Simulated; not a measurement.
# NbCuS2 (NaFeO2 type): one cell, many starting occupations, part 2 of 4

Aim: start the open shells of NbCuS2 (NaFeO2 type) from different occupation matrices at one fixed cell, and see in which states the SCF ends. Cell and atoms stay fixed. This structure was made by substitution into a known type, so it needn't be the compound's stable form.

DFT PBE+U (U_eff = 8 eV on Nb d), plane waves, PAW. Earlier steps stand in the parts before.

## 3. Natural orbitals of the symmetric run, filled by rank

input.yaml reads:

```yaml
crystal:
  lattice:
    - [1.83799371, 1.06116616, 6.67261853]
    - [-1.83799371, 1.06116616, 6.67261853]
    - [0.0, -2.12233232, 6.67261853]
  atoms:
    - { symbol: Cu, position: [0.5, 0.5, 0.5] }
    - { symbol: Nb, position: [0.0, 0.0, 0.0], spin: 2.0 }
    - { symbol: S, position: [0.2667, 0.2667, 0.2667] }
    - { symbol: S, position: [0.7333, 0.7333, 0.7333] }
basis:
  ecutwfc: 420
  ecutrho_ratio: 4
kpoints:
  mp_grid: { grid: [6, 6, 6] }
hamiltonian:
  xc: pbe
  hubbard:
    sites:
      - { site: 1, l: d, u_eff: 8.0, starting_ns: [{ spin: up, occupation_matrix: s1up }, { spin: down, occupation_matrix: s1down }] }
    occupation_matrices:
      s1up:
        matrix:
          - [0.02, 0.0, 0.0, 0.0, 0.0]
          - [0.0, 0.30866, 0.0, 0.0, 0.43693]
          - [0.0, 0.0, 0.30866, 0.43693, 0.0]
          - [0.0, 0.0, 0.43693, 0.68134, 0.0]
          - [0.0, 0.43693, 0.0, 0.0, 0.68134]
      s1down:
        matrix:
          - [0.02, 0.0, 0.0, 0.0, 0.0]
          - [0.0, 0.02, 0.0, 0.0, 0.0]
          - [0.0, 0.0, 0.02, 0.0, 0.0]
          - [0.0, 0.0, 0.0, 0.02, 0.0]
          - [0.0, 0.0, 0.0, 0.0, 0.02]
    ns_hold: { iters: 10 }
scf:
  occupations: { method: gaussian, width: 0.05 }
  lower_state_search: "off"
  max_iter: 150
output:
  forces: true
  stress: true
  eigenvalues: true
  populations: true
  hubbard: { sites: [{ site: 1, l: d }] }
  write_density: true
  write_potential: true
  elf: true
  volumetric_format: npy
magnetization:
  spin_polarized: true
```

The typed matrices are held for 10 cycles.

On the command line:

```
$ dft run input.yaml --threads 2 --pin off --max-ram 3072MiB --backend cpu --events-out ev --progress --plain --runs-dir out
```

The program printed:

```text
Warning: RAYON_NUM_THREADS=2 ignored (pool sized by the plan → 2); use --threads N
basis.fft_grid_basis auto: the FFT boxes are laid along the combinations [[1, -1, 0], [0, 1, 0], [0, -1, 1]] of the cell's own vectors, 3.676, 7.002 and 3.676 Å long. The dense box has 25×48×25 points. Along the cell's own vectors, as sized, it would have 48×48×48, 3.69 times as many. Of the 12 symmetry operations that the crystal satisfies within crystal.symmetry.tolerance (time reversal apart; of a slab, those that keep its plane) the dense box along the cell's own vectors carries 12, and the one as laid loses 8 of those. basis.fft_grid_basis: typed keeps the cell's own vectors: state it where this run's energies or levels are differenced outside the engine with another run's, or held beside a run that keeps those vectors. Those combinations have planes normal to reciprocal vector 3, as the cell's own vectors have. Each planar average written beside output.write_density, output.write_potential has a row for each plane of the box: 25. The volumetric files lie along those combinations, not along the cell's own vectors: a cube or XSF file states them, and fields.json those of NumPy files.
Cu: projections on atomic orbitals take those of the free atom [Ne] 3s2 3p6 3d10 4s1, of charge +0.00 (hamiltonian.pseudopotentials.projection_atoms); the dataset's partial waves leave at most 2.0e-6 of an orbital's norm unspanned inside its sphere
Nb: projections on atomic orbitals take those of the free atom [Ar 3d10] 4s2 4p6 4d4 5s1, of charge +0.00 (hamiltonian.pseudopotentials.projection_atoms); the dataset's partial waves leave at most 4.9e-6 of an orbital's norm unspanned inside its sphere
S: projections on atomic orbitals take those of the free atom [Ne] 3s2 3p4, of charge +0.00 (hamiltonian.pseudopotentials.projection_atoms); the dataset's partial waves leave at most 1.6e-7 of an orbital's norm unspanned inside its sphere
Engine: dft, aarch64-unknown-linux-gnu
Pseudopotentials: kind: paw
Pseudopotential: Cu, paw, valence charge 19, recommended cutoff 420 eV (normal), Cu.paw
Pseudopotential: Nb, paw, valence charge 13, recommended cutoff 420 eV (normal), Nb.paw
Pseudopotential: S, paw, valence charge 6, recommended cutoff 420 eV (normal), S.paw
Functional definition: PBE
  parameter kappa = 0.804
  parameter beta = 0.06672455060314922
  exchange = pbe_x(kappa = kappa, mu = beta*pi^2/3)
  correlation = pbe_c(beta = beta)
Crystal: 4 atoms, lattice volume = 78.086 Å³
Basis set: ecut = 420 eV, 1529 PW (Γ), FFT grids on a1−a2, a2, −a2+a3, exchange–correlation on 50×96×50 points (8 copies of the dense FFT grid, shifted against one another)
Bands: 28, of which v1, the nominal top of the filled ones, is band 22 counted from 1 (21 counted from 0)
Symmetry: 12 space group operations
Space group: R-3m (ITA 166), of the structure as read, at distance tolerance 4.3e-5 Å
Magnetic group: BNS 166.97 (UNI 1327), of the structure as read, at distance tolerance 4.3e-5 Å
k-points: 32 of 216
Non-local potential: Cu, projectors of the file, l = 0: 3, l = 1: 2, l = 2: 3, l = 3: 1
Non-local potential: Nb, projectors of the file, l = 0: 3, l = 1: 2, l = 2: 2, l = 3: 1
Non-local potential: S, projectors of the file, l = 0: 2, l = 1: 2, l = 2: 2
PAW form: soft (Blöchl's): semilocal exchange-correlation on the pseudo side does not see the compensation charge
PAW one-centre angular grid: Cu, 590 points (default); XC on 64 Gauss nodes
PAW one-centre angular grid: Nb, 590 points (default); XC on 64 Gauss nodes
PAW one-centre angular grid: S, 110 points (default); XC on 64 Gauss nodes
Initial density: superposition of atomic densities (chi_scale 0.1, normalization cell, long waves kept (reshape's long-wave potential 0.11 eV rms))
Starting moments: Σ|m| = 2 μB on 1 of 4 sites
Initial wavefunctions: pseudopotential atomic-orbital guess
Functional: x = pbe(κ = 0.804, μ = 0.2195149727645171), c = pbe(β = 0.06672455060314922)
SCF iter   1: F=—  HF=-12976.090424 eV  |F-HF|=—  |Δ(HF+E_count)|=         —  Δρ=5.12e-2 (↑5.12e-2 ↓4.28e-2)  dr2=7.38e0  dr2_m=5.37e-1  M=2.000 μB ∫|m|=2.045 μB  β_m=0.30  ethr=3.10e-3  ⟨swp⟩=5.9  Hψ=7653  notcnv=0
preconditioner: auto → Resta (q_TF=auto, 2.480 Å⁻¹)  ε∞=8.8  [insulator: Δε(μ)=0.080 eV  Ē_g=7.937 eV  σ=0.050 eV  W_gap=0.69  n_scr=22 (ndim 8)  ℏωp=22.2 eV  f_vac=0.000  D(μ)=0.13/eV (n_scr^D=0)  ε∞_Penn≈8.8]
spin=Collinear: Resta preconditioning applied to the charge; magnetization (m = ρ↑ − ρ↓) channel mixes plain (no charge-response kernel on spin).
SCF iter   2: F=—  HF=-12975.273421 eV  |F-HF|=—  |Δ(HF+E_count)|=   8.17e-1  Δρ=3.42e-2 (↑3.42e-2 ↓2.70e-2)  dr2=2.33e0  dr2_m=2.80e-1  M=2.000 μB ∫|m|=2.056 μB  β_m=0.30  ethr=3.10e-3  ⟨swp⟩=2.6  Hψ=3575  notcnv=0  defer=92
SCF iter   3: F=—  HF=-12974.871627 eV  |F-HF|=—  |Δ(HF+E_count)|=   4.02e-1  Δρ=2.12e-2 (↑2.12e-2 ↓1.79e-2)  dr2=9.34e-1  dr2_m=1.43e-1  M=2.000 μB ∫|m|=2.068 μB  β_m=0.30  ethr=3.10e-3  ⟨swp⟩=2.2  Hψ=3181  notcnv=0  defer=92
SCF iter   4: F=—  HF=-12974.740657 eV  |F-HF|=—  |Δ(HF+E_count)|=   1.31e-1  Δρ=1.15e-2 (↑1.07e-2 ↓1.15e-2)  dr2=5.36e-2  dr2_m=7.20e-2  M=2.000 μB ∫|m|=2.079 μB  β_m=0.30  ethr=2.12e-3  ⟨swp⟩=2.2  Hψ=2816  notcnv=0  defer=92
SCF iter   5: F=—  HF=-12974.786628 eV  |F-HF|=—  |Δ(HF+E_count)|=   4.60e-2  Δρ=8.75e-3 (↑8.75e-3 ↓8.67e-3)  dr2=3.77e-2  dr2_m=4.00e-2  M=2.000 μB ∫|m|=2.082 μB  β_m=0.30  ethr=1.22e-4  ⟨swp⟩=2.3  Hψ=3744  notcnv=0  defer=95
SCF iter   6: F=—  HF=-12974.800528 eV  |F-HF|=—  |Δ(HF+E_count)|=   1.39e-2  Δρ=5.62e-3 (↑5.62e-3 ↓5.62e-3)  dr2=4.70e-3  dr2_m=2.13e-2  M=2.000 μB ∫|m|=2.086 μB  β_m=0.30  ethr=8.56e-5  ⟨swp⟩=2.2  Hψ=2479  notcnv=0  defer=95
SCF iter   7: F=—  HF=-12974.812006 eV  |F-HF|=—  |Δ(HF+E_count)|=   1.15e-2  Δρ=4.12e-3 (↑4.07e-3 ↓4.12e-3)  dr2=1.54e-3  dr2_m=1.14e-2  M=2.000 μB ∫|m|=2.089 μB  β_m=0.30  ethr=1.07e-5  ⟨swp⟩=2.0  Hψ=2975  notcnv=0  defer=95
Mixer restart at iter 7: flushing history
spin-set hold released at iteration 7 (site moments contracting): the magnetisation degrees of freedom join the quasi-Newton model from the next iteration; the mixer history was flushed
SCF iter   8: F=—  HF=-12974.818062 eV  |F-HF|=—  |Δ(HF+E_count)|=   6.06e-3  Δρ=2.96e-3 (↑2.91e-3 ↓2.96e-3)  dr2=1.64e-4  dr2_m=6.15e-3  M=2.000 μB ∫|m|=2.092 μB  β_m=0.58  ethr=3.50e-6  ⟨swp⟩=2.1  Hψ=3222  notcnv=0  defer=95
SCF iter   9: F=—  HF=-12974.826566 eV  |F-HF|=—  |Δ(HF+E_count)|=   8.50e-3  Δρ=1.81e-3 (↑1.81e-3 ↓1.78e-3)  dr2=4.81e-3  dr2_m=3.86e-4  M=2.000 μB ∫|m|=2.097 μB  β_m=0.47  ethr=3.73e-7  ⟨swp⟩=3.2  Hψ=4548  notcnv=0  defer=93
[... 8 lines left out ...]
SCF iter  17: F=—  HF=-12976.143303 eV  |F-HF|=—  |Δ(HF+E_count)|=   1.38e-1  Δρ=8.97e-4 (↑8.97e-4 ↓6.10e-4)  dr2=1.03e-3  dr2_m=1.17e-4  M=2.000 μB ∫|m|=2.186 μB  β_m=0.77  ethr=1.02e-8  ⟨swp⟩=5.3  Hψ=6437  notcnv=0  defer=95
SCF iter  18: F=—  HF=-12976.151883 eV  |F-HF|=—  |Δ(HF+E_count)|=   8.58e-3  Δρ=5.45e-4 (↑4.71e-4 ↓5.45e-4)  dr2=6.61e-4  dr2_m=1.81e-5  M=2.000 μB ∫|m|=2.209 μB  β_m=0.78  ethr=1.02e-8  ⟨swp⟩=4.3  Hψ=5576  notcnv=0  defer=92
SCF iter  19: F=—  HF=-12976.151901 eV  |F-HF|=—  |Δ(HF+E_count)|=   1.80e-5  Δρ=4.61e-4 (↑4.61e-4 ↓4.20e-4)  dr2=3.11e-4  dr2_m=1.23e-5  M=2.000 μB ∫|m|=2.211 μB  β_m=0.70  ethr=1.02e-8  ⟨swp⟩=3.0  Hψ=3890  notcnv=0  defer=92
SCF iter  20: F=—  HF=-12976.151908 eV  |F-HF|=—  |Δ(HF+E_count)|=   7.90e-6  Δρ=1.71e-4 (↑1.71e-4 ↓1.39e-4)  dr2=3.43e-5  dr2_m=3.69e-6  M=2.000 μB ∫|m|=2.214 μB  β_m=0.85  ethr=1.02e-8  ⟨swp⟩=3.0  Hψ=3685  notcnv=0  defer=92
SCF iter  21: F=—  HF=-12976.151941 eV  |F-HF|=—  |Δ(HF+E_count)|=   3.22e-5  Δρ=3.66e-5 (↑3.66e-5 ↓3.34e-5)  dr2=2.01e-6  dr2_m=1.81e-7  M=2.000 μB ∫|m|=2.217 μB  β_m=0.92  ethr=1.02e-8  ⟨swp⟩=2.9  Hψ=3305  notcnv=0  defer=92
iter 22 did not close the SCF: its close was put off for a magnetic moment that had not settled (scf_convergence_deferred on its scf_iter line)
SCF iter  22: F=-12976.151942 eV  HF=-12976.151942 eV  |F-HF|=1.95e-8  |Δ(HF+E_count)|=   1.71e-6  Δρ=3.94e-6 (↑3.94e-6 ↓3.63e-6)  dr2=3.29e-8  dr2_m=4.00e-9  M=2.000 μB ∫|m|=2.217 μB  β_m=0.96  ethr=2.27e-10  ⟨swp⟩=12.7  Hψ=13490  notcnv=0
iter 23 met the thresholds in force, and the SCF goes on: an eigenvalue changes by 0.20 meV, over its tolerance of 0.07 meV (output.eigenvalues, Limitations)
SCF iter  23: F=-12976.151942 eV  HF=-12976.151942 eV  |F-HF|=2.12e-9  |Δ(HF+E_count)|=   5.69e-8  Δρ=9.59e-7 (↑9.59e-7 ↓8.77e-7)  dr2=1.87e-9  dr2_m=2.63e-11  M=2.000 μB ∫|m|=2.217 μB  β_m=0.87  ethr=7.48e-11  ⟨swp⟩=5.5  Hψ=9971  notcnv=0
SCF iter  24: F=-12976.151942 eV  HF=-12976.151942 eV  |F-HF|=7.28e-11  |Δ(HF+E_count)|=  7.19e-10  Δρ=5.89e-7 (↑5.71e-7 ↓5.89e-7)  dr2=8.12e-10  dr2_m=1.04e-12  M=2.000 μB ∫|m|=2.217 μB  ethr=4.26e-12  ⟨swp⟩=4.4  Hψ=9056  notcnv=0
SCF 1 converged in 24 iterations: F = -12976.151942 eV  dr2 = 8.12e-10
SCF converged after 24 iterations
an eigenvalue changed by more than its tolerance at an iteration that met the thresholds in force, so the SCF went on 1 time: the last check found none over its tolerance
Magnetization: 2.0000 μB (23.0000 up, 21.0000 down)
Absolute magnetization: 2.2240 μB (∫|ρ↑−ρ↓|, with the PAW one-centre terms)
Spin contamination: 0.0287 ħ² per cell (⟨S²⟩ above its minimum at these occupations)
Per-site moments (μB) at R_I (Å): [(0.01394906835590304, 1.203631727010887), (1.3589838093552102, 1.0340073826874052), (-0.035438157608311004, 1.0340073826874052), (-0.03543815760831092, 1.0340073826874054)]
Free energy (F): -12976.151942 eV
Harris-Foulkes:  -12976.151942 eV  (|F-HF|=7.28e-11)
Internal energy: -12976.151942 eV  (E = F + TS)
E sigma→0 (E₀):  -12976.151942 eV
Fermi energy:    9.860332 eV
--- Per-component energies (eV) ---
  E_band       = -618.022201
  E_kinetic    = 912.613995
  E_local      = -6715.564641  (includes V_loc(G=0)·N_el)
  E_nonlocal   = 591.104030
  E_hartree    = 2853.465495
  E_xc         = -456.453843
  E_vxc        = -499.307010  (∫ρ·V_xc dr)
  E_hubbard    = 4.865025  (on-site DFT+U / exact-exchange correction)
  E_vhub       = -4.812954  (the Hubbard potential's part of the band-sum identity)
  E_paw        = -5958.649576  (= ΣΔE_a)
  E_vpaw       = -608.989317  (= ΣTr[D̂ρ^β])
  E_aug_tail   = 0.000290  (compensation charges beyond the density's cutoff)
  E_ewald      = -4207.532718
  E_smearing   = -0.000000  (= −TS)
  E_closure    = -0.000000  (closes the sum)
  Σ components = -12976.151942   (vs F -12976.151942, Δ=0.00e0)
--- Specified on-site occupations, and those of the state reported ---
  electrons in the specified blocks: 2.1000 specified, 3.6358 found
  site 1 (l=d) ↑: largest change of an orbital's occupation 0.3814; electrons 2.0000 specified, 2.8299 found; spectral distance 0.5253
  site 1 (l=d) ↓: largest change of an orbital's occupation 0.2754; electrons 0.1000 specified, 0.8059 found; spectral distance 0.3997
--- Forces (eV/Å), atoms counted from 1 ---
  atom   1  Cu     0.00000000     0.00000000     0.00000000
  atom   2  Nb     0.00000000     0.00000000     0.00000000
  atom   3  S     -0.00000000     0.00000000    -2.75759754
  atom   4  S      0.00000000    -0.00000000     2.75759754
  max |Σ_I F_I| component: 8.88e-16 eV/Å
--- Stress (GPa, compression-positive) ---
       10.310664       0.000000      -0.000000
        0.000000      10.310664       0.000000
       -0.000000       0.000000       2.930009
  P = ⅓ Tr σ = 7.8504 GPa (78.504 kbar)
--- Band table (eV; the first three rows and the last of 64) ---
  k-point 0 ↑: bands = ["-101.1267", "-58.5650", "-58.5635", "-58.5635", "-46.4385", "-22.7806", "-22.4627", "-22.4627", "-4.2228", "-2.7392", "4.0665", "4.1063", "4.1063", "6.3833", "6.3833", "7.7585", "8.3290", "8.4675", "8.4675", "8.5029", "8.5029", "8.5754", "8.5754", "10.4479", "12.6988", "13.8499", "13.8499", "13.9550"]
  k-point 1 ↑: bands = ["-101.1270", "-58.5651", "-58.5636", "-58.5635", "-46.4394", "-22.7739", "-22.5005", "-22.4718", "-3.9401", "-2.7367", "3.4460", "4.4380", "4.4674", "5.9042", "6.0468", "7.5595", "7.9165", "8.3048", "8.4141", "8.5476", "8.5645", "8.9519", "9.0537", "10.7998", "12.5851", "13.4039", "13.4814", "15.2085"]
  k-point 2 ↑: bands = ["-101.1276", "-58.5652", "-58.5638", "-58.5636", "-46.4387", "-22.7596", "-22.5775", "-22.4893", "-3.2916", "-2.7239", "2.4223", "4.9164", "5.0318", "5.4612", "6.0754", "6.8946", "7.7052", "8.0071", "8.3822", "8.6709", "8.6865", "9.0477", "9.0493", "11.0990", "12.8889", "13.2705", "14.4794", "14.9546"]
  k-point 31 ↓: bands = ["-101.1312", "-58.5759", "-58.5616", "-58.5616", "-45.3592", "-21.8872", "-21.0587", "-21.0587", "-4.0481", "-2.9315", "5.4372", "5.7126", "6.3635", "6.3635", "7.8560", "7.8560", "8.4157", "8.5457", "8.5457", "9.1658", "9.1658", "12.5199", "13.3082", "13.3667", "13.3667", "14.8321", "14.8321", "14.8516"]
Occupation matrices written to <dir>
--- Löwdin populations: 4 sites ---
  site symbol       q [e]    m [muB]
     0     Cu     18.4658     0.0374
     1     Nb     12.1915     2.0669
     2      S      6.5754    -0.0690
     3      S      6.5754    -0.0690
  spilling = 0.004361 (of n_electrons = 44.000000)
--- Occupation matrices: 1 shell (run DFT+U table (all-electron-ortho-atomic); ε = 2.45e-4) ---
  Nb1 d_4D: site group D3d (-3m)
  Nb1 d_4D up     Tr n = 2.8299  λ = 0.095 0.387 0.387 0.980 0.980  [z2 1.00 (T2g 1.00) A1g(1.00) | 2× xz 0.30 (Eg 1.00) Eg(1.00) | 2× x2-y2 0.30 (T2g 1.00) Eg(1.00)]
  Nb1 d_4D dn     Tr n = 0.8059  λ = 0.070 0.070 0.074 0.295 0.295  [2× x2-y2 0.31 (T2g 1.00) Eg(1.00) | z2 1.00 (T2g 1.00) A1g(1.00) | 2× xz 0.31 (Eg 1.00) Eg(1.00)]
  specified occupation → Nb1 d_4D up: matrix, ‖Δ‖_F = 0.5446, Tr Δ = -0.8299, displaced = 0.4231, d_λ = 0.5253; orbital distance = 0.1918
  specified occupation → Nb1 d_4D dn: matrix, ‖Δ‖_F = 0.3997, Tr Δ = -0.7059, displaced = 0.3529, d_λ = 0.3997; orbital distance = 0.0000
  Tr n, λ and their labels are of the run-group-symmetrised matrices; stabiliser: 12 of 24 elements of G0×{1,Θ} (closed), max defect 2.9e-15 at τ = 5.2e-5
```

It took 28 s on 2 threads of Arm Neoverse N1, shared host; peak memory 0.49 GiB.

It ends with a gap on the mesh of 1.18 eV, pressure 7.9 GPa, moments in spheres Nb 1.36 μB, largest force component 2.76 eV/Å, 12 symmetry operations imposed.

How the shells are filled (orbitals counted by the eigenvalues of the occupation matrices):

| shell | channel | electrons | over 0.8 | 0.2 to 0.8 | under 0.2 |
| --- | --- | --- | --- | --- | --- |
| Nb 4d (atom 2) | up | 2.83 | 2 | 2 | 1 |
| Nb 4d (atom 2) | down | 0.81 | 0 | 2 | 3 |

The maps below are laid out on this run's own conventional cell (a, b, c = 3.676, 3.676, 20.018 Å).

Density in a lattice plane of the grid's cell (edges 3.68 and 20.02 Å, at 0.000 of the third edge), which holds Cu and Nb and S.

Values in e/Å³, 12 rows by 6 columns:
```
 0.05  0.09  0.23  0.35  0.23  0.09
 0.04  0.05  0.12  0.21  0.14  0.05
 0.76  1.02  0.23  0.08  0.23  1.02
 0.21  0.19  0.24  0.43  0.24  0.19
 0.05  0.08  0.23  0.39  0.23  0.08
64.56  3.62  0.14  0.02  0.14  3.62
 0.05  0.08  0.23  0.39  0.23  0.08
 0.21  0.19  0.24  0.43  0.24  0.19
 0.76  1.02  0.23  0.08  0.23  1.02
 0.04  0.05  0.14  0.21  0.12  0.05
 0.05  0.09  0.23  0.35  0.23  0.09
 4.23  3.33  0.24  0.15  0.24  3.33
```
Columns run along the first of these edges and rows up along the second, over one cell in 6 and 12 even steps from the bottom left corner. Atoms in the plane (fractional): Cu at (0.00, 0.50), Nb at (0.00, 0.00), S at (0.00, 0.27), S at (0.00, 0.73).

ELF in the same plane.

Ten even steps from ' ' (0.03) to '@' (0.91):
```
....++##++..
  ..==**==..
            
**==      ==
::@@**  **@@
##@@------@@
..  ......  
  ..##@@##..
..  ..==..  
@@::      ::
..  ..==..  
  ..##@@##..
..  ......  
##@@------@@
::@@**  **@@
**==      ==
            
  ..==**==..
....++##++..
  %%  ..  %%
```
Columns run along the first of these edges and rows up along the second, over one cell in 6 and 20 even steps from the bottom left corner. Atoms in the plane (fractional): Cu at (0.00, 0.50), Nb at (0.00, 0.00), S at (0.00, 0.27), S at (0.00, 0.73).

Both are smooth fields of the valence electrons: close to the nuclei they are not physical.

Spin density (up less down) in a lattice plane of the grid's cell (edges 3.68 and 20.02 Å, at 0.000 of the third edge), which holds Cu and Nb and S.

Ten even steps from '0' (-0.04 e/Å³) to '9' (0.39 e/Å³):
```
021012
000000
000000
000000
100000
002420
112121
001110
000000
000000
000000
001110
112121
002420
100000
000000
000000
000000
021012
992129
```
Columns run along the first of these edges and rows up along the second, over one cell in 6 and 20 even steps from the bottom left corner. Atoms in the plane (fractional): Cu at (0.00, 0.50), Nb at (0.00, 0.00), S at (0.00, 0.27), S at (0.00, 0.73).

The highest ELF values outside the cores: 0.89 in the shell around S, 0.8 Å from S; 0.89 beside S, off the lines to its neighbours, 0.9 Å from S.

(Part 2 of 4 ends here.)
